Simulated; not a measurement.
# Alloy of GaP and GaN (2 of 32 P sites exchanged), 64 atoms

Wanted: the relaxed alloy cell and its gap (PBEsol and r²SCAN).

All numbers are computed with an electronic-structure code (PAW, plane waves).

### 1 The starting cell

64 atoms (32 Ga, 30 P, 2 N); a = 10.764 Å, b = 10.764 Å, c = 10.764 Å, α = 90.00°, β = 90.00°, γ = 90.00°. All atoms were shaken off their sites by about 0.02 Å along each axis.

Plan of the steps: (2) PBEsol cell relaxation at the single k point (¼, ¼, ¼), on 1 × NVIDIA GB300 Max-Q with 8 threads of Arm Neoverse-V2; (3) r²SCAN single point at the single k point (¼, ¼, ¼), on 1 × NVIDIA GB300 Max-Q with 8 threads of Arm Neoverse-V2.

### 2 Relaxing cell and atoms with PBEsol

in.yaml

```yaml
crystal:
  lattice:
    - [10.764132, 0.000000, 0.000000]
    - [0.000000, 10.764132, 0.000000]
    - [0.000000, 0.000000, 10.764132]
  atoms:
    - { symbol: Ga, position: [0.999941, 0.001401, 0.000773] }
    - { symbol: Ga, position: [0.996959, 0.000320, 0.501006] }
    - { symbol: Ga, position: [0.998885, 0.501334, 0.000931] }
    - { symbol: Ga, position: [0.002117, 0.498629, 0.500769] }
    - { symbol: Ga, position: [0.503328, 0.001810, 0.002138] }
    - { symbol: Ga, position: [0.496985, 0.999500, 0.499113] }
    - { symbol: Ga, position: [0.499192, 0.498302, 0.999434] }
    - { symbol: Ga, position: [0.501732, 0.500614, 0.499719] }
    - { symbol: Ga, position: [0.248749, 0.249136, 0.001031] }
    - { symbol: Ga, position: [0.250719, 0.247882, 0.500065] }
    - { symbol: Ga, position: [0.252502, 0.750408, 0.000200] }
    - { symbol: Ga, position: [0.249443, 0.749609, 0.499653] }
    - { symbol: Ga, position: [0.751387, 0.251966, 0.998732] }
    - { symbol: Ga, position: [0.750339, 0.246215, 0.498648] }
    - { symbol: Ga, position: [0.750864, 0.748218, 0.002221] }
    - { symbol: Ga, position: [0.751582, 0.749977, 0.499782] }
    - { symbol: Ga, position: [0.255214, 0.001526, 0.249844] }
    - { symbol: Ga, position: [0.250027, 0.998522, 0.749954] }
    - { symbol: Ga, position: [0.254536, 0.498234, 0.249408] }
    - { symbol: Ga, position: [0.250339, 0.498924, 0.748575] }
    - { symbol: Ga, position: [0.751049, 0.004855, 0.249298] }
    - { symbol: Ga, position: [0.750860, 0.000651, 0.748161] }
    - { symbol: Ga, position: [0.749331, 0.500880, 0.245503] }
    - { symbol: Ga, position: [0.750075, 0.500729, 0.753646] }
    - { symbol: Ga, position: [0.000647, 0.254845, 0.250414] }
    - { symbol: Ga, position: [0.999910, 0.249547, 0.747266] }
    - { symbol: Ga, position: [0.999893, 0.749882, 0.250669] }
    - { symbol: Ga, position: [0.999792, 0.752258, 0.751376] }
    - { symbol: Ga, position: [0.502156, 0.253060, 0.252848] }
    - { symbol: Ga, position: [0.505160, 0.251549, 0.746143] }
    - { symbol: Ga, position: [0.495801, 0.752172, 0.248782] }
    - { symbol: Ga, position: [0.500333, 0.753831, 0.750498] }
    - { symbol: P, position: [0.124667, 0.126541, 0.125981] }
    - { symbol: P, position: [0.124619, 0.126499, 0.622196] }
    - { symbol: P, position: [0.127574, 0.622859, 0.124815] }
    - { symbol: P, position: [0.128914, 0.621243, 0.626681] }
    - { symbol: P, position: [0.626878, 0.125597, 0.127522] }
    - { symbol: P, position: [0.625452, 0.126882, 0.625622] }
    - { symbol: P, position: [0.622558, 0.626230, 0.129382] }
    - { symbol: P, position: [0.625498, 0.623863, 0.627188] }
    - { symbol: P, position: [0.374342, 0.375206, 0.129563] }
    - { symbol: P, position: [0.372835, 0.871033, 0.125729] }
    - { symbol: P, position: [0.373522, 0.879049, 0.621122] }
    - { symbol: P, position: [0.877033, 0.372748, 0.127523] }
    - { symbol: P, position: [0.874547, 0.374767, 0.628296] }
    - { symbol: P, position: [0.874988, 0.872226, 0.124715] }
    - { symbol: P, position: [0.876617, 0.874861, 0.623734] }
    - { symbol: P, position: [0.375932, 0.126799, 0.872731] }
    - { symbol: P, position: [0.375021, 0.627087, 0.373909] }
    - { symbol: P, position: [0.375356, 0.627523, 0.872289] }
    - { symbol: P, position: [0.874515, 0.122378, 0.375269] }
    - { symbol: P, position: [0.875526, 0.123455, 0.875510] }
    - { symbol: P, position: [0.877814, 0.622410, 0.376537] }
    - { symbol: P, position: [0.874480, 0.625220, 0.874651] }
    - { symbol: P, position: [0.125890, 0.372486, 0.373237] }
    - { symbol: P, position: [0.122693, 0.375073, 0.872461] }
    - { symbol: P, position: [0.127818, 0.876867, 0.375567] }
    - { symbol: P, position: [0.124402, 0.874658, 0.876165] }
    - { symbol: P, position: [0.626559, 0.374169, 0.373028] }
    - { symbol: P, position: [0.620647, 0.376852, 0.875242] }
    - { symbol: P, position: [0.623319, 0.877002, 0.373790] }
    - { symbol: P, position: [0.626704, 0.874485, 0.873861] }
    - { symbol: N, position: [0.377325, 0.372773, 0.624190] }
    - { symbol: N, position: [0.375056, 0.125975, 0.374483] }
  symmetry: { detect: false }
kpoints:
  mp_grid: { grid: [1, 1, 1], shift: [0.25, 0.25, 0.25] }
hamiltonian:
  xc: pbesol
scf:
  occupations: { method: fermi_dirac, width: 0.01 }
relax:
  f_tol: 0.03
  max_steps: 80
  escape_saddle: false
  adjacent_minimum: "off"
  cell: { fix: [shape] }
output:
  forces: true
  eigenvalues: true
  populations: true
```

Run with:

```console
> dft run in.yaml --threads 8 --pin off --max-ram 118750MiB --runs-dir r --events-out ev --progress --plain --backend cuda --devices 0,
```

Output:

```text
Pseudopotentials: kind: paw
Functional definition: PBEsol
  exchange = pbesol_x
  correlation = pbesol_c
Crystal: 64 atoms, lattice volume = 1247.203 Å³
Basis set: ecut = 420 eV, 24303 PW (Γ), exchange–correlation on 144×144×144 points (8 copies of the dense FFT grid, shifted against one another)
Bands: 352, of which v1, the nominal top of the filled ones, is band 288 counted from 1 (287 counted from 0)
Symmetry: 1 space group operations
k-points: 1
Non-local potential: Ga, projectors of the file, l = 0: 2, l = 1: 2, l = 2: 3, l = 3: 1
Non-local potential: P, projectors of the file, l = 0: 2, l = 1: 2, l = 2: 2
Non-local potential: N, projectors of the file, l = 0: 2, l = 1: 2, l = 2: 1
PAW form: soft (Blöchl's): semilocal exchange-correlation on the pseudo side does not see the compensation charge
PAW frozen core: Ga, regenerated for the run's functional, and the local potential with it (the file was generated under x = pbe(κ = 0.804, μ = 0.2195149727645171), c = pbe(β = 0.06672455060314922))
PAW frozen core: P, regenerated for the run's functional, and the local potential with it (the file was generated under x = pbe(κ = 0.804, μ = 0.2195149727645171), c = pbe(β = 0.06672455060314922))
PAW frozen core: N, regenerated for the run's functional, and the local potential with it (the file was generated under x = pbe(κ = 0.804, μ = 0.2195149727645171), c = pbe(β = 0.06672455060314922))
PAW one-centre angular grid: Ga, 590 points (default); XC on 64 Gauss nodes
PAW one-centre angular grid: P, 110 points (default); XC on 64 Gauss nodes
PAW one-centre angular grid: N, 110 points (default); XC on 64 Gauss nodes
Initial density: superposition of atomic densities (neutral atoms: chi_scale 0, normalization atom), corrected by the library's trained network
Initial wavefunctions: pseudopotential atomic-orbital guess
Functional: x = pbesol(κ = 0.804, μ = 0.12345679012345678), c = pbesol(β = 0.046)
SCF iter   1: F=—  HF=-142761.855273 eV  |F-HF|=—  |Δ(HF+E_count)|=         —  Δρ=6.33e-3  dr2=6.01e-1  ethr=1.77e-3  ⟨swp⟩=8.0  Hψ=1435  notcnv=0
preconditioner: auto → Resta (q_TF=auto, 2.399 Å⁻¹)  ε∞=4.3  [insulator: Δε(μ)=1.698 eV  Ē_g=13.910 eV  σ=0.010 eV  W_gap=1.00  n_scr=256 (ndim 8)  ℏωp=25.2 eV  f_vac=0.011  D(μ)=0.00/eV (n_scr^D=0)  ε∞_Penn≈4.3]
SCF iter   2: F=—  HF=-142761.733269 eV  |F-HF|=—  |Δ(HF+E_count)|=   1.22e-1  Δρ=3.26e-3  dr2=1.86e-1  ethr=1.04e-4  ⟨swp⟩=2.0  Hψ=538  notcnv=0  defer=59
SCF iter   3: F=—  HF=-142761.713603 eV  |F-HF|=—  |Δ(HF+E_count)|=   1.97e-2  Δρ=2.23e-3  dr2=9.01e-2  ethr=3.23e-5  ⟨swp⟩=3.0  Hψ=434  notcnv=0  defer=59
SCF iter   4: F=—  HF=-142761.702913 eV  |F-HF|=—  |Δ(HF+E_count)|=   1.07e-2  Δρ=4.90e-4  dr2=3.99e-3  ethr=1.56e-5  ⟨swp⟩=3.0  Hψ=427  notcnv=0  defer=59
SCF iter   5: F=—  HF=-142761.702629 eV  |F-HF|=—  |Δ(HF+E_count)|=   2.84e-4  Δρ=2.80e-4  dr2=1.03e-3  ethr=6.92e-7  ⟨swp⟩=3.0  Hψ=571  notcnv=0  defer=59
SCF iter   6: F=—  HF=-142761.703432 eV  |F-HF|=—  |Δ(HF+E_count)|=   8.03e-4  Δρ=7.03e-5  dr2=7.16e-5  ethr=1.79e-7  ⟨swp⟩=2.0  Hψ=581  notcnv=0  defer=59
SCF iter   7: F=—  HF=-142761.703963 eV  |F-HF|=—  |Δ(HF+E_count)|=   5.31e-4  Δρ=2.93e-5  dr2=1.47e-5  ethr=1.24e-8  ⟨swp⟩=4.0  Hψ=754  notcnv=0  defer=59
SCF iter   8: F=—  HF=-142761.703961 eV  |F-HF|=—  |Δ(HF+E_count)|=   1.16e-6  Δρ=8.22e-6  dr2=1.01e-6  ethr=2.55e-9  ⟨swp⟩=2.0  Hψ=581  notcnv=0  defer=59
SCF iter   9: F=—  HF=-142761.703961 eV  |F-HF|=—  |Δ(HF+E_count)|=   1.35e-7  Δρ=2.81e-6  dr2=1.02e-7  ethr=1.74e-11  ⟨swp⟩=11.0  Hψ=1861  notcnv=0
SCF iter  10: F=-142761.703961 eV  HF=-142761.703961 eV  |F-HF|=5.03e-9  |Δ(HF+E_count)|=   2.12e-8  Δρ=6.12e-7  dr2=5.07e-9  ethr=1.74e-11  ⟨swp⟩=4.0  Hψ=1068  notcnv=0
SCF 1 converged in 10 iterations: F = -142761.703961 eV  dr2 = 5.07e-9
[... 60 lines left out ...]
  atom  31  Ga    -0.00020157     0.00087158    -0.00446219
  atom  32  Ga     0.00032947    -0.00237635     0.00404840
  atom  33  P      0.00191059     0.00419519     0.00096167
  atom  34  P     -0.00100718    -0.00077974    -0.00372362
  atom  35  P      0.00307377    -0.00326483     0.00554759
  atom  36  P      0.00659528    -0.00800798    -0.00475666
  atom  37  P     -0.00296083     0.00585616    -0.00124386
  atom  38  P     -0.00689445    -0.00089077     0.00339192
  atom  39  P      0.00058921    -0.00171480     0.00423978
  atom  40  P     -0.00115778     0.00066884    -0.00240853
  atom  41  P      0.00067673    -0.00143296     0.00145193
  atom  42  P     -0.00478358     0.00081511     0.00108872
  atom  43  P      0.00010066     0.00174906    -0.00262546
  atom  44  P      0.00846388    -0.00242224    -0.00168824
  atom  45  P      0.00238286    -0.00172207    -0.00318229
  atom  46  P      0.00126852     0.00169640     0.00214741
  atom  47  P      0.00512795    -0.00282993     0.00035888
  atom  48  P     -0.00276826     0.00050870    -0.00058639
  atom  49  P      0.00045950    -0.00007063    -0.00148385
  atom  50  P      0.00024198    -0.00332447    -0.00337463
  atom  51  P      0.00173846     0.00204931     0.00183230
  atom  52  P      0.00498807     0.00107584     0.00108970
  atom  53  P      0.00506857    -0.00234706    -0.00074331
  atom  54  P      0.00417018    -0.00053463    -0.00263248
  atom  55  P     -0.00300832    -0.00101607    -0.00240957
  atom  56  P      0.00266512    -0.00573239    -0.00444373
  atom  57  P      0.00507422     0.00251205     0.00248366
  atom  58  P      0.00323195     0.00342902    -0.00219963
  atom  59  P     -0.00586399     0.00451930    -0.00165108
  atom  60  P     -0.00377269    -0.00141824    -0.00128819
  atom  61  P     -0.00329633    -0.00203931     0.00674012
  atom  62  P      0.00232519     0.00183367    -0.00185041
  atom  63  N     -0.02147833     0.00528389     0.00929732
  atom  64  N     -0.01948599     0.00147374     0.00072299
  max |Σ_I F_I| component: 1.82e-7 eV/Å
--- Stress (GPa, compression-positive) ---
       -0.009445      -0.745572      -0.745729
       -0.745572       0.010002      -0.775863
       -0.745729      -0.775863       0.010145
  P = ⅓ Tr σ = 0.0036 GPa (0.036 kbar)
--- Band table (eV) ---
[... 1 line left out ...]
--- Relaxed structure (5 steps of the walk, 5 accepted, 1 SCFs on fresh bases) ---
  F+E_penalty+E_count = -142764.97040218 eV   max|allowed force component| = 2.148e-2 eV/Å   (the final SCF, on the basis selected at the relaxed cell)
  cell:  # Å, volume = 1244.8771 Å³
    - [10.757437346414559, -8.788518221634306e-143, -2.4245035929728348e-142]
    - [-8.788518221634306e-143, 10.757437346414559, -5.177989460177642e-143]
    - [-2.4245035929728348e-142, -5.177989460177642e-143, 10.757437346414559]
  atoms:
    - { symbol: Ga, position: [1.0032073801376047, 0.000959849502879375, 0.0031410086258259165] }
    - { symbol: Ga, position: [1.0030430613660435, 0.0021447740915130223, 0.5007723720795679] }
[... 62 atoms left out; the next input holds them all, rounded ...]
--- Löwdin populations: 64 sites ---
  site symbol       q [e]
     0     Ga     12.9750
     1     Ga     12.9804
     2     Ga     12.9776
     3     Ga     12.9836
     4     Ga     12.9839
     5     Ga     12.7900
     6     Ga     12.9862
     7     Ga     12.7911
     8     Ga     12.9935
     9     Ga     12.6066
    10     Ga     12.9680
    11     Ga     12.9936
    12     Ga     12.9701
    13     Ga     12.9953
    14     Ga     12.9805
    15     Ga     12.9701
    16     Ga     12.7787
    17     Ga     12.9936
    18     Ga     12.9936
    19     Ga     12.7749
    20     Ga     12.9885
    21     Ga     12.9703
    22     Ga     12.9703
    23     Ga     12.9890
    24     Ga     12.9804
    25     Ga     12.9836
    26     Ga     12.9750
    27     Ga     12.9776
    28     Ga     12.7900
    29     Ga     12.7911
    30     Ga     12.9839
    31     Ga     12.9862
    32      P      4.9773
    33      P      4.9873
    34      P      4.9660
    35      P      4.9751
    36      P      4.9781
    37      P      4.9881
    38      P      4.9661
    39      P      4.9807
    40      P      4.9798
    41      P      4.9857
    42      P      4.9798
    43      P      4.9697
    44      P      4.9692
    45      P      4.9660
    46      P      4.9697
    47      P      4.9797
    48      P      4.9797
    49      P      4.9860
    50      P      4.9691
    51      P      4.9694
    52      P      4.9695
    53      P      4.9659
    54      P      4.9873
    55      P      4.9751
    56      P      4.9772
    57      P      4.9660
    58      P      4.9881
    59      P      4.9808
    60      P      4.9780
    61      P      4.9662
    62      N      5.6322
    63      N      5.6320
  spilling = 0.002755 (of n_electrons = 576.000000)
```

Run time: 10 s. Hardware: 1 × NVIDIA GB300 Max-Q with 8 threads of Arm Neoverse-V2, shared host; peak host memory 2 GiB.

Recorded steps of the relaxation (solves on a freshly chosen basis count as rows, and their energies jump a little):

```tsv
accepted step	energy change (eV)	largest force component (eV/Å)	SCF cycles	pressure (GPa)
1	0.000	2.704	10	0.83
2	-2.498	1.106	7	0.21
3	-3.234	0.213	6	-0.29
4	-3.266	0.115	6	-0.01
5	-3.268	0.022	6	0.00
6	-3.266	0.021	9	0.00
```

Largest shifts, less the median shift:

```tsv
atom	shift (Å)	dx	dy	dz
Ga20	0.341	0.176	-0.209	-0.204
Ga17	0.319	0.123	0.198	0.218
Ga29	0.313	-0.193	-0.191	0.155
Ga8	0.312	-0.185	-0.193	0.160
Ga30	0.298	-0.222	0.139	-0.143
Ga10	0.289	0.288	0.022	0.000
Ga6	0.276	-0.138	0.189	-0.147
P59	0.138	-0.114	-0.042	0.067
```

|  | before | after | change |
| --- | --- | --- | --- |
| a (Å) | 10.764 | 10.757 | -0.06 % |
| b (Å) | 10.764 | 10.757 | -0.06 % |
| c (Å) | 10.764 | 10.757 | -0.06 % |
| volume (Å³/atom) | 19.488 | 19.451 | -0.19 % |

Bonds in the relaxed cell, counted within a distance cut:

```tsv
pair	count	mean (Å)	spread (Å)	least	most
Ga–N	8	2.053	0.027	2.027	2.095
Ga–P	120	2.350	0.021	2.325	2.418
```

At the single k point (¼, ¼, ¼) the filled levels end at 7.072 eV and the empty ones begin at 8.658 eV, a spacing of 1.59 eV.

### 3 Single point with r²SCAN

in.yaml

```yaml
crystal:
  lattice:
    - [10.757437, 0.000000, 0.000000]
    - [0.000000, 10.757437, 0.000000]
    - [0.000000, 0.000000, 10.757437]
  atoms:
    - { symbol: Ga, position: [0.003207, 0.000960, 0.003141] }
    - { symbol: Ga, position: [0.003043, 0.002145, 0.500772] }
    - { symbol: Ga, position: [0.003588, 0.499904, 0.996999] }
    - { symbol: Ga, position: [0.003075, 0.498542, 0.499612] }
    - { symbol: Ga, position: [0.500125, 0.002648, 0.998615] }
    - { symbol: Ga, position: [0.484695, 0.017320, 0.485402] }
    - { symbol: Ga, position: [0.499900, 0.498076, 0.001243] }
    - { symbol: Ga, position: [0.485033, 0.482956, 0.514519] }
    - { symbol: Ga, position: [0.250722, 0.250211, 0.999732] }
    - { symbol: Ga, position: [0.278015, 0.250205, 0.499999] }
    - { symbol: Ga, position: [0.251508, 0.750238, 0.000057] }
    - { symbol: Ga, position: [0.250712, 0.749930, 0.500025] }
    - { symbol: Ga, position: [0.745013, 0.250168, 0.000256] }
    - { symbol: Ga, position: [0.749612, 0.250262, 0.500081] }
    - { symbol: Ga, position: [0.750904, 0.750300, 0.000124] }
    - { symbol: Ga, position: [0.744992, 0.750450, 0.499997] }
    - { symbol: Ga, position: [0.267150, 0.020203, 0.270046] }
    - { symbol: Ga, position: [0.250561, 0.000084, 0.749933] }
    - { symbol: Ga, position: [0.250527, 0.500113, 0.249877] }
    - { symbol: Ga, position: [0.267161, 0.479783, 0.729570] }
    - { symbol: Ga, position: [0.749407, 0.000297, 0.250127] }
    - { symbol: Ga, position: [0.746303, 0.002086, 0.748066] }
    - { symbol: Ga, position: [0.746319, 0.498235, 0.251878] }
    - { symbol: Ga, position: [0.749425, 0.500297, 0.750114] }
    - { symbol: Ga, position: [0.003055, 0.250939, 0.251945] }
    - { symbol: Ga, position: [0.003092, 0.249813, 0.748335] }
    - { symbol: Ga, position: [0.003199, 0.753323, 0.250761] }
    - { symbol: Ga, position: [0.003564, 0.747212, 0.749739] }
    - { symbol: Ga, position: [0.484686, 0.235591, 0.267148] }
    - { symbol: Ga, position: [0.485019, 0.264736, 0.732748] }
    - { symbol: Ga, position: [0.500133, 0.748782, 0.252470] }
    - { symbol: Ga, position: [0.499895, 0.751424, 0.747900] }
    - { symbol: P, position: [0.131527, 0.125718, 0.130777] }
    - { symbol: P, position: [0.134577, 0.129426, 0.621048] }
    - { symbol: P, position: [0.125755, 0.625312, 0.124955] }
    - { symbol: P, position: [0.131492, 0.619305, 0.624730] }
    - { symbol: P, position: [0.619368, 0.126014, 0.130495] }
    - { symbol: P, position: [0.616472, 0.129326, 0.620392] }
    - { symbol: P, position: [0.624505, 0.624961, 0.125024] }
    - { symbol: P, position: [0.619506, 0.619860, 0.623821] }
    - { symbol: P, position: [0.375677, 0.370166, 0.129835] }
    - { symbol: P, position: [0.375210, 0.880807, 0.130634] }
    - { symbol: P, position: [0.375686, 0.880014, 0.619987] }
    - { symbol: P, position: [0.875294, 0.375027, 0.124461] }
    - { symbol: P, position: [0.875659, 0.374976, 0.624791] }
    - { symbol: P, position: [0.875450, 0.875711, 0.125515] }
    - { symbol: P, position: [0.875292, 0.874672, 0.624834] }
    - { symbol: P, position: [0.375791, 0.129961, 0.869721] }
    - { symbol: P, position: [0.375742, 0.619903, 0.379774] }
    - { symbol: P, position: [0.374210, 0.619401, 0.869221] }
    - { symbol: P, position: [0.875604, 0.125364, 0.375178] }
    - { symbol: P, position: [0.875060, 0.125476, 0.875266] }
    - { symbol: P, position: [0.875036, 0.625487, 0.375294] }
    - { symbol: P, position: [0.875584, 0.624625, 0.874457] }
    - { symbol: P, position: [0.134571, 0.371219, 0.379246] }
    - { symbol: P, position: [0.131547, 0.374920, 0.869071] }
    - { symbol: P, position: [0.131480, 0.880951, 0.375552] }
    - { symbol: P, position: [0.125770, 0.875169, 0.875121] }
    - { symbol: P, position: [0.616476, 0.370570, 0.379137] }
    - { symbol: P, position: [0.619529, 0.373992, 0.869688] }
    - { symbol: P, position: [0.619364, 0.880676, 0.375822] }
    - { symbol: P, position: [0.624493, 0.875223, 0.874786] }
    - { symbol: N, position: [0.376828, 0.368649, 0.618410] }
    - { symbol: N, position: [0.376752, 0.131490, 0.381317] }
  symmetry: { detect: false }
kpoints:
  mp_grid: { grid: [1, 1, 1], shift: [0.25, 0.25, 0.25] }
hamiltonian:
  xc: r2scan
scf:
  occupations: { method: fermi_dirac, width: 0.01 }
output:
  forces: true
  eigenvalues: true
  populations: true
  eigenstates: { kpoints: [[0.25, 0.25, 0.25]], e_range: [-6.0, 6.0], localisation: true }
```

Run with:

```console
> dft run in.yaml --threads 8 --pin off --max-ram 118750MiB --runs-dir r --events-out ev --progress --plain --backend cuda --devices 0,
```

From the report of the run (the log itself wasn't saved):

```tsv
item	value
plane waves	31463
k points	1
bands	352
electrons	576
SCF iterations	9
free energy (eV)	-144864.6041
E at zero smearing (eV)	-144864.6041
Fermi energy (eV)	7.959
largest force (eV/Å)	0.042 on atom 20
```

It took 6.2 s on 1 × NVIDIA GB300 Max-Q with 8 threads of Arm Neoverse-V2, shared host; peak host memory 3.6 GiB.

Spacing of the frontier levels at the single k point (¼, ¼, ¼): 1.98 eV (6.971 to 8.946 eV).

Frontier states and how far they spread:

```tsv
level (eV)	spin	filling	atoms sharing it	main element	its share	largest atom
-0.50	both	2.00	43.6	P	0.70	–
-0.40	both	2.00	42.4	P	0.71	–
-0.02	both	2.00	49.2	P	0.72	–
0.00	both	2.00	46.4	P	0.73	–
1.98	both	0.00	36.8	Ga	0.51	–
2.10	both	0.00	38.6	Ga	0.52	–
2.39	both	0.00	61.3	Ga	0.54	–
2.49	both	0.00	58.9	Ga	0.51	–
```

The largest force by r²SCAN is only 0.04 eV/Å (on Ga20), so the positions lie close to this level's own in this cell.

### 4 Results

| level | time | top filled to lowest empty (eV) |
| --- | --- | --- |
| PBEsol, relaxation | 10 s (GPU) | 1.59 |
| r²SCAN | 6.2 s (GPU) | 1.98 |

```
     quantity                                                                         value
   relaxation                                              6 recorded steps, 3.27 eV gained
largest shift                                                                 0.34 Å (Ga20)
 relaxed cell  a = 10.757 Å, b = 10.757 Å, c = 10.757 Å, α = 90.00°, β = 90.00°, γ = 90.00°
   mean bonds                                                      Ga–N 2.053, Ga–P 2.350 Å
```

**Reading.** The relaxation lowers the energy by 3.27 eV; the largest shift is 0.34 Å (Ga20), while the volume changes by -0.2 %. The mean lengths of the listed bonds run from Ga–N 2.05 Å to Ga–P 2.35 Å. With one k point the spacing samples only the states that fold onto it, so it can exceed the gap over the zone.
